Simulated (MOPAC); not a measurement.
# PM6-DH2X run of C6H4O5 (SMILES CC(=O)OC1=CC(=O)OC1=O)

What is the vertical ionisation energy of C6H4O5 at PM6-DH2X? 

Program for the calculation: MOPAC 23.2.5.

5 further runs of the same task are left out: 1 that didn't finish, 4 set aside as unsound or not needed.

### 1 The structure to begin with

C6H4O5: 15 atoms, total charge 0, spin state singlet. SMILES: `CC(=O)OC1=CC(=O)OC1=O`. Geometry: optimised at PM6-DH2X. This is one conformer, not always the lowest.

Bond lengths: C1–C2 1.476 Å, C2–O3 1.191 Å, C2–O4 1.440 Å, O4–C5 1.350 Å, C5–C6 1.344 Å, C6–C7 1.485 Å, C7–O8 1.186 Å, C7–O9 1.455 Å, C5–C10 1.538 Å, O9–C10 1.406 Å, C10–O11 1.188 Å, C1–H12 1.106 Å, C1–H13 1.106 Å, C1–H14 1.104 Å, C6–H15 1.081 Å. Some angles: C1–C2–O3 134.3°, C1–C2–O4 105.7°, O3–C2–O4 119.9°, C2–O4–C5 121.5°, O4–C5–C6 126.6°, O4–C5–C10 123.4°, C6–C5–C10 109.7°, C5–C6–C7 109.0°, C6–C7–O8 135.8°, C6–C7–O9 106.3°.

### 2 Vibrational wavenumbers at PM6-DH2X

mol.mop

```
THERMO SINGLET FORCE PM6-DH2X THREADS=1 AUX(PRECISION=6)
C6H4O5
CC(=O)OC1=CC(=O)OC1=O
C     -0.740769 1     0.253564 1    -2.803089 1
C     -0.096790 1    -0.401904 1    -1.647391 1
O      0.415213 1    -1.463236 1    -1.471701 1
O     -0.112286 1     0.572540 1    -0.586648 1
C      0.195813 1     0.237535 1     0.684329 1
C      1.048129 1     0.883918 1     1.498607 1
C      0.978793 1     0.276177 1     2.851582 1
O      1.514302 1     0.459023 1     3.894038 1
O     -0.007772 1    -0.789628 1     2.770785 1
C     -0.537410 1    -0.863040 1     1.470449 1
O     -1.395871 1    -1.635730 1     1.190794 1
H     -0.915909 1     1.334095 1    -2.644868 1
H     -1.726215 1    -0.203424 1    -3.013093 1
H     -0.129584 1     0.142476 1    -3.716289 1
H      1.708259 1     1.712086 1     1.284096 1
```

Run with:

```console
$ mopac mol.mop
```

mol.out:

```text
MOPAC v23.2.5
PM6-DH2X CALCULATION RESULTS
[...]
           Empirical Formula: C6 H4 O5  =    15 atoms
      MOLECULAR POINT GROUP   :   C1
[...]
 DIPOLE           X         Y         Z       TOTAL
 POINT-CHG.    -6.403     0.278     2.758     6.977
 HYBRID         0.196     0.076    -0.215     0.301
 SUM           -6.206     0.354     2.543     6.716
          GRADIENT NORM =   0.03944
[...]
          ZERO POINT ENERGY      56.274 KCAL/MOL
[...]
 FREQUENCY            45.28         C  1 -- C  2         +16.3% (539.5%)      0.0%
[...]
 FREQUENCY            61.20         C  1 -- C  2         +22.7% (889.2%)      0.0%
[...]
 FREQUENCY          2661.35         C  1 -- H 13         +66.8% ( 84.3%)     99.6%
[...]
 FREQUENCY          2669.10         C  1 -- H 12         +49.6% ( 72.7%)     98.0%
[...]
 FREQUENCY          2759.75         C  6 -- H 15         +95.2% ( 98.8%)    100.0%
[...]
 FREQUENCY          2769.93         C  1 -- H 12         +34.1% ( 56.2%)     95.3%
[...]
   TEMP. (K)   PARTITION FUNCTION   H.O.F.    ENTHALPY  HEAT CAPACITY ENTROPY
                                   KCAL/MOL   CAL/MOLE    CAL/K/MOL  CAL/K/MOL
 298.00  VIB.     0.2551D+04                  4782.6178    30.2674    31.6371
         ROT.     0.8425D+06                   888.2803     2.9808    30.0945
         INT.     0.2149D+10                  5670.8981    33.2482    61.7317
         TRA.     0.1885D+28                  1480.4672     4.9680    41.0431
         TOT.                     -167.419    7151.3653    38.2163   102.7748
 200.00  VIB.     0.1694D+03                  2252.6386    21.2349    21.4620
         ROT.     0.4632D+06                   596.1613     2.9808    28.9059
[...]
           FORCE CONSTANT IN CARTESIAN COORDINATES (Millidynes/A)
    ATOM   CHEMICAL       X               Y               Z
   NUMBER   SYMBOL  FORCE CONSTANT  FORCE CONSTANT  FORCE CONSTANT
      1       C        7.532492        6.471546        5.982315
      2       C       13.146497        9.464973        2.595718
      3       O        7.431603        8.165546        0.382922
      4       O        6.457988        5.159655        0.902799
      5       C       10.297006        6.554161        7.140612
      6       C        7.812799        6.103418        8.965860
      7       C       13.684250        6.493419        4.412451
      8       O       10.023142        4.652690        1.545987
      9       O        5.212155        2.419584        4.345810
     10       C        5.094556        6.559183       12.613135
[...]
 * JOB ENDED NORMALLY *
[...]
```

Run time: 0.87 s. Hardware: 1 thread of AMD EPYC 7R43 (Zen 3), shared host.

### 3 The doublet cation: the energy at PM6-DH2X

job.mop

```
pm6-dh2x doublet 1scf disp charge=1 aux(precision=6) threads=1
C6H4O5

C -0.740769 1 0.253564 1 -2.803089 1
C -0.096790 1 -0.401904 1 -1.647391 1
O 0.415213 1 -1.463236 1 -1.471701 1
O -0.112286 1 0.572540 1 -0.586648 1
C 0.195813 1 0.237535 1 0.684329 1
C 1.048129 1 0.883918 1 1.498607 1
C 0.978793 1 0.276177 1 2.851582 1
O 1.514302 1 0.459023 1 3.894038 1
O -0.007772 1 -0.789628 1 2.770785 1
C -0.537410 1 -0.863040 1 1.470449 1
O -1.395871 1 -1.635730 1 1.190794 1
H -0.915909 1 1.334095 1 -2.644868 1
H -1.726215 1 -0.203424 1 -3.013093 1
H -0.129584 1 0.142476 1 -3.716289 1
H 1.708259 1 1.712086 1 1.284096 1
```

Run with:

```console
$ mopac job.mop
```

job.out, cut to the lines that bear on the results:

```text
MOPAC v23.2.5
PM6-DH2X CALCULATION RESULTS
[...]
           Empirical Formula: C6 H4 O5  =    15 atoms
      MOLECULAR POINT GROUP   :   C1
[...]
     SCF FIELD WAS ACHIEVED
[...]
                              SUM =         77.98099 KCAL/MOL = FINAL HEAT OF FORMATION
          TOTAL ENERGY            =      -2234.79013 EV
          ELECTRONIC ENERGY       =      -9587.12747 EV
          CORE-CORE REPULSION     =       7352.33734 EV
          COSMO AREA              =        170.66 SQUARE ANGSTROMS
          COSMO VOLUME            =        162.58 CUBIC ANGSTROMS
          IONIZATION POTENTIAL    =         16.128514 EV
          ALPHA SOMO LUMO (EV)    =        -16.273 -7.702
          BETA  SOMO LUMO (EV)    =        -16.129 -9.879
          NO. OF ALPHA ELECTRONS  =         29
          NO. OF BETA  ELECTRONS  =         28
          MOLECULAR WEIGHT        =        156.0946         POINT GROUP:  C1
[...]
                             CARTESIAN COORDINATES
   1    C       -0.740769000     0.253564000    -2.803089000
[...]
              NET ATOMIC CHARGES AND DIPOLE CONTRIBUTIONS
  ATOM NO.   TYPE          CHARGE      No. of ELECS.   s-Pop       p-Pop
    1          C          -0.562506        4.5625     1.10053     3.46198
    2          C           0.608953        3.3910     1.13367     2.25738
    3          O          -0.260312        6.2603     1.85539     4.40492
    4          O          -0.217378        6.2174     1.84953     4.36785
    5          C           0.222130        3.7779     1.16824     2.60963
    6          C          -0.098028        4.0980     1.18389     2.91414
    7          C           0.524420        3.4756     1.09214     2.38344
    8          O          -0.153377        6.1534     1.85485     4.29853
    9          O          -0.355163        6.3552     1.88000     4.47516
   10          C           0.502506        3.4975     1.10230     2.39520
   11          O          -0.191110        6.1911     1.85415     4.33695
   12          H           0.231821        0.7682     0.76818
[...]
 DIPOLE           X         Y         Z       TOTAL
 POINT-CHG.     0.725     4.985    -5.498     7.456
 HYBRID         0.059    -0.010     0.055     0.081
 SUM            0.784     4.975    -5.443     7.415
[...]
 * JOB ENDED NORMALLY *
[...]
```

It took 0.06 s on 1 thread of AMD EPYC 7R43 (Zen 3), shared host.

### 4 What came out

Level: PM6-DH2X.

```
                                          quantity            value
                run 2, PM6-DH2X: heat of formation  -167.4 kcal/mol
       run 2, PM6-DH2X: lowest harmonic wavenumber          45 cm⁻¹
      run 2, PM6-DH2X: highest harmonic wavenumber        2770 cm⁻¹
                run 2, PM6-DH2X: zero-point energy     235.5 kJ/mol
                      doublet cation: total energy     -82.12702 Eh
        doublet cation: HOMO energy (over α and β)        -16.13 eV
        doublet cation: LUMO energy (over α and β)         -9.88 eV
                 doublet cation: dispersion energy     -7.30 kJ/mol
                 doublet cation: heat of formation    78.0 kcal/mol
                              doublet cation: ⟨S²⟩            0.793
vertical ionisation energy (to the doublet cation)        10.642 eV
```

In words: Removing an electron at fixed nuclei costs 10.64 eV (245 kcal/mol). All 39 modes (run 2, PM6-DH2X) are real, so the shape is a minimum at this level.
